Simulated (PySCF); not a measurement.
# InCCl3O (In(CO)Cl3): levels of theory compared

Aim: a comparison of 3 runs (HF/def2-SVP, CAM-B3LYP/def2-SVPD, MP2/3-21G) of InCCl3O (In(CO)Cl3). 

Program for the calculation: PySCF 2.14.0.

### 1 The molecule

InCCl3O: 6 atoms, total charge 0, spin state singlet. As SMILES, `[O+]#[C-]->[In]([Cl])([Cl])[Cl]`. Geometry: a GFN2-xTB relaxation, a rough one for these elements and not checked as a minimum.

Bond lengths: In1–C2 2.553 Å, C2–O3 1.117 Å, In1–Cl4 2.307 Å, In1–Cl5 2.289 Å, In1–Cl6 2.306 Å. Angles: In1–C2–O3 130.3°, C2–In1–Cl4 78.8°, C2–In1–Cl5 127.0°, C2–In1–Cl6 79.0°, Cl4–In1–Cl5 118.9°, Cl4–In1–Cl6 120.2°, Cl5–In1–Cl6 118.9°.

### 2 Energy and forces at HF/def2-SVP (core potential) (run 1)

job.py reads:

```python
# In(CO)Cl3
import pyscf.grad
from pyscf import gto, scf

mol = gto.M(
    atom='''
In    -0.096150     0.274060    -0.862070
C     -0.106970    -0.047360     1.670340
O      0.333600    -0.861060     2.296860
Cl     2.162050     0.338710    -0.394190
Cl    -1.031230     2.003380    -2.034060
Cl    -1.261300    -1.707720    -0.676870
''',
    ecp={'In': 'def2-svp'},
    max_memory=1860,
    basis='def2-svp',
    spin=0,
    verbose=4,
)

calc0 = scf.RHF(mol)
calc0.conv_tol = 1e-10
calc0.kernel()
if not calc0.converged:
    calc0 = calc0.newton().run(calc0.mo_coeff, calc0.mo_occ)

e_final = calc0.e_tot
print('E = %.10f Eh' % e_final)
grad = calc0.Gradients().kernel()
calc0.analyze()
```

Launch:

```bash
OMP_NUM_THREADS=1 python job.py
```

The program printed:

```text
PySCF version 2.14.0

[... 94 lines left out ...]
MO #8   energy= -10.5518820121862  occ= 2
[... 19 lines left out ...]
MO #28  energy= -1.06426962147554  occ= 2
[... 19 lines left out ...]
MO #48  energy= 0.162984988713862  occ= 0
[... 19 lines left out ...]
MO #68  energy= 1.03388747571385   occ= 0
[... 19 lines left out ...]
MO #88  energy= 1.28996563898262   occ= 0
[... 19 lines left out ...]
MO #108 energy= 61.599467225685    occ= 0
[... 117 lines left out ...]
Dipole moment(X, Y, Z, Debye): -0.44674,  0.47053,  1.92903
```

It took 32 s on 1 thread of Intel Xeon at 2.50GHz (Skylake/Cascade Lake), shared host; peak memory 0.25 GiB.

### 3 Energy and gradient at CAM-B3LYP/def2-SVPD (core potential) (run 2)

input.py reads:

```python
from pyscf import gto, dft

system = gto.Mole()
system.atom = '''
In  -0.096150   0.274060  -0.862070
C   -0.106970  -0.047360   1.670340
O    0.333600  -0.861060   2.296860
Cl   2.162050   0.338710  -0.394190
Cl  -1.031230   2.003380  -2.034060
Cl  -1.261300  -1.707720  -0.676870
'''
system.verbose = 4
system.max_memory = 1860
system.ecp = {'In': 'def2-svp'}
system.basis = 'def2-svpd'
system.build()

ks = dft.RKS(system, xc='cam-b3lyp')
ks.grids.level = 5
ks.conv_tol = 1e-10
ks.kernel()
if not ks.converged:
    ks = ks.newton().run(ks.mo_coeff, ks.mo_occ)

etot = ks.e_tot
print('Final energy', etot)
grad = ks.nuc_grad_method().kernel()
dip = ks.dip_moment()
pop, q = ks.mulliken_pop()
```

Launch:

```bash
OMP_NUM_THREADS=1 python input.py
```

The program printed:

```text
PySCF version 2.14.0

[... 78 lines left out ...]
converged SCF energy = -1683.67029751251
Final energy -1683.6702975125102
[... 13 lines left out ...]
Dipole moment(X, Y, Z, Debye): -0.27073,  0.17722,  1.95299
[... 163 lines left out ...]
charge of    5Cl =     -0.55404
```

Run time: 5.8 min. Hardware: 1 thread of Intel Xeon at 2.50GHz (Skylake/Cascade Lake), shared host; peak memory 1.9 GiB.

### 4 Energy and gradient at MP2/3-21G (run 3)

calc.py reads:

```python
from pyscf import gto, scf, mp

molecule = gto.Mole()
molecule.atom = '''
In    -0.181697     0.517898    -1.629076
C     -0.202144    -0.089497     3.156485
O      0.630413    -1.627168     4.340436
Cl     4.085682     0.640069    -0.744911
Cl    -1.948742     3.785840    -3.843816
Cl    -2.383512    -3.227123    -1.279099
'''
molecule.basis = '3-21g'
molecule.unit = 'bohr'
molecule.verbose = 3
molecule.max_memory = 1860
molecule.build()

mf = scf.RHF(molecule)
mf.conv_tol = 1e-10
mf.kernel()
if not mf.converged:
    mf = mf.newton().run(mf.mo_coeff, mf.mo_occ)

pt = mp.MP2(mf, frozen=35).run()
e_final = pt.e_tot
print('E(%s) = %.9f' % ('MP2', e_final))
grad = pt.nuc_grad_method().kernel()
mf.analyze()
```

Launch:

```bash
OMP_NUM_THREADS=1 python calc.py
```

The program printed:

```text
converged SCF energy = -7198.91782593084
[... 25 lines left out ...]
MO #13  energy= -20.6616975277289  occ= 2
[... 14 lines left out ...]
MO #28  energy= -7.9661826351813   occ= 2
[... 14 lines left out ...]
MO #43  energy= -1.08059204891276  occ= 2
[... 14 lines left out ...]
MO #58  energy= 0.015759996846362  occ= 0
[... 14 lines left out ...]
MO #73  energy= 0.790085681479155  occ= 0
[... 14 lines left out ...]
MO #88  energy= 3.31478298557084   occ= 0
[... 7 lines left out ...]
Dipole moment(X, Y, Z, Debye): -0.58833,  0.63515,  2.43616
```

It took 33 s on 1 thread of Intel Xeon at 2.50GHz (Skylake/Cascade Lake), shared host; peak memory 0.79 GiB.

### 5 All runs side by side

```
run                                 level  integration grid  core potential   energy (Eh)  dipole moment (D) of the reference  HOMO energy (eV)  LUMO energy (eV)  wall time
  1          HF/def2-SVP (core potential)                 –        def2-svp  -1680.075804                                2.04            -12.49              1.00       32 s
  2  CAM-B3LYP/def2-SVPD (core potential)                 5        def2-svp  -1683.670298                                1.98            -10.74             -2.08    5.8 min
  3                             MP2/3-21G                 –               –  -7199.297793                                2.59            -12.85              0.43       33 s
```

### 6 Outcome

```
                                           quantity           value
                                run 3: total energy  -7199.29779 Eh
        run 3: dipole moment (Hartree–Fock density)          2.59 D
         run 3: HOMO energy (Hartree–Fock orbitals)       -12.85 eV
         run 3: LUMO energy (Hartree–Fock orbitals)         0.43 eV
       run 3: HOMO–LUMO gap (Hartree–Fock orbitals)        13.28 eV
run 3: correlation energy (35 core orbitals frozen)      -380.0 mEh
                    run 3: largest force on an atom      5.857 eV/Å
```

In words: Some runs of one species differ in core potentials or relativity; totals across that change don't compare. In run 3 relativity is left out where basis or elements ask for it. All runs together took 6.9 min, the longest 5.8 min.
